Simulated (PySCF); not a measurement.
# C5H9GaO2 (GaMe2(malonaldehydate)): the cost of one run

The runs use PySCF 2.14.0, with density-fitted response routines of our own; the level of theory stands in each step. All values are computed, except where a source is named. Atoms count from 0, in the outputs and in this text.

## 1. The starting structure

17 atoms, charge 0, multiplicity 1; geometry from: GFN2-xTB. The atoms were then displaced at random by about 0.03 Å, so the start is not that level's minimum.

Bonds of the start (Å): Ga0–C1 2.04, Ga0–C5 1.99, Ga0–O9 2.09, Ga0–O13 2.02, C1–H2 1.13, C1–H3 1.16, C1–H4 1.09, C5–H6 1.08, C5–H7 1.12, C5–H8 1.10, O9–C10 1.28, C10–C11 1.36, C10–H14 1.08, C11–C12 1.31, C11–H15 1.09, C12–O13 1.32, C12–H16 1.05.

## 2. Optimising the geometry at PBE0-D3(BJ)/def2-SVP

The job: settings as JSON, then the geometry in Å.

```
{"job": {"xc": "PBE0", "basis": "def2-SVP", "d3": "d3bj", "grid": 1, "maxiter": 40, "shake": 0.03, "kind": "geom"}, "charge": 0, "multiplicity": 1}
Ga     0.833590    -0.088780     0.548220
C      0.269530    -0.055870     2.504630
H     -0.856890     0.047620     2.597650
H      0.860570     0.780320     3.047500
H      0.585790    -0.999630     2.946380
C      2.472030     0.009480    -0.570600
H      2.270060    -0.136280    -1.621180
H      3.202860    -0.795590    -0.284400
H      3.016800     0.953190    -0.388920
O     -0.412840     1.382320    -0.266830
C     -1.461580     1.229360    -0.979520
C     -1.986940     0.037350    -1.381050
C     -1.544150    -1.157420    -1.059640
O     -0.483110    -1.365620    -0.303050
H     -1.939950     2.130770    -1.344220
H     -2.891920     0.091350    -1.990040
H     -1.962390    -2.063160    -1.394670
```

Started as:

```sh
OMP_NUM_THREADS=1 python probes_run.py task.json out
```

The driver reads the jobs from task.json and runs them one after another.

**Question.** How long does this first job take on 1 thread of Intel Xeon at 2.50GHz, shared host, and how much memory does it need?

About 7 min, with a peak of 0.75 GiB.
